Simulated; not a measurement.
A first try at a ladder of methods at one geometry of CH7AlN2S, SMILES C[NH][Al]([NH2])[SH], using the program's Python interface.

The script, `methods_ch7aln2s.py`:
```python
# -*- coding: utf-8 -*-
from pathlib import Path
import warnings

import dft as az
import numpy as np


def main():
    warnings.simplefilter("ignore", az.DeckWarning)

    geometry = (
        az.Crystal.molecule()
        .atom("C", (-1.2133, -1.0748, 0.7063))
        .atom("N", (-0.036, -0.5023, 1.2746))
        .atom("Al", (0.9095, 0.5222, -0.0448))
        .atom("N", (1.6503, -0.3118, -1.6273))
        .atom("S", (1.3083, 2.7248, 0.2846))
        .atom("H", (-1.9167, -0.192, 0.3276))
        .atom("H", (-1.7892, -1.5988, 1.4727))
        .atom("H", (-0.9876, -1.7078, -0.1468))
        .atom("H", (-0.296, 0.1806, 2.0805))
        .atom("H", (1.085, 0.136, -2.399))
        .atom("H", (1.2409, -1.314, -1.5702))
        .atom("H", (0.1218, 3.0828, -0.3242))
    )

    calculation = geometry.basis(gaussian="cc-pVDZ")

    print("functional    E (Ha)        dipole (D)   HOMO (eV)  LUMO (eV)")
    for name in ["r2scan", "hf", "lda", "r2scan0", "b3lyp", "cam_b3lyp"]:
        report = calculation.functional(name).forces().orbitals().run(threads=1, runs_dir="runs").report
        lines = Path(report["orbitals_path"]).read_text().splitlines()
        field_of = lambda key: [line.split("=")[1].strip() for line in lines if line.startswith(key)]
        orbitals = [(27.211386 * float(e), s, float(n)) for e, s, n in zip(field_of("Ene="), field_of("Spin="), field_of("Occup="))]
        homo = max(e for e, _, n in orbitals if n > 0.5)
        lumo = min(e for e, _, n in orbitals if n < 0.5)
        dipole = 4.803205 * np.linalg.norm(report["charge_distribution"]["dipole_moment_e_ang"])
        print(f"{name:10s} {report['free_energy_ev'] / 27.211386246:14.6f} {dipole:9.3f} {homo:11.3f} {lumo:10.3f}")


if __name__ == "__main__":
    main()
```

Running `python methods_ch7aln2s.py` prints:
```text
Traceback (most recent call last):
  File "methods_ch7aln2s.py", line 43, in <module>
    main()
    ~~~~^^
  File "methods_ch7aln2s.py", line 28, in main
    calculation = geometry.basis(gaussian="cc-pVDZ")
                  ^^^^^^^^^^^^^^
AttributeError: 'Crystal' object has no attribute 'basis'
```

Find the fault and give the corrected script.

The fault: settings are called on the crystal, without .calculation(). The change:

```diff
--- before
+++ after
@@ -27,3 +27,3 @@
 
-    calculation = geometry.basis(gaussian="cc-pVDZ")
+    calculation = geometry.calculation().basis(gaussian="cc-pVDZ")
```

The mended script runs so:

```console
$ python methods_ch7aln2s.py
functional    E (Ha)        dipole (D)   HOMO (eV)  LUMO (eV)
r2scan        -792.369361     2.923      -5.312     -1.355
hf            -790.352313     3.206      -9.706      2.029
lda           -788.772095     2.958      -5.106     -1.812
r2scan0       -792.340813     3.031      -6.587     -0.716
b3lyp         -792.545439     2.840      -6.131     -1.015
cam_b3lyp     -792.437743     2.984      -7.745      0.147
```

Caveats:
- Total energies depend on the basis set; only differences at equal settings carry meaning.
- The geometry is a force-field or estimated start, not a minimum of this method, and the basis set is short of its limit. A lower total doesn't mark the better method: functionals have no common bound, and MP2 and coupled cluster aren't variational.
- b3lyp holds the VWN-RPA fit, as in Gaussian; the form of ORCA and Turbomole is b3lyp5.
- Levels such as HOMO and LUMO are orbital energies: with these approximate functionals they aren't the ionisation energy and electron affinity, and their gap isn't the fundamental gap.
- For Al to Cl the sets with a tight d function, cc-pV(X+d)Z, are usual.
- The whole script took 26 s on 1 thread of Intel(R) Xeon(R) Processor @ 2.30GHz, with other jobs on the host, peak memory 0.4 GiB.
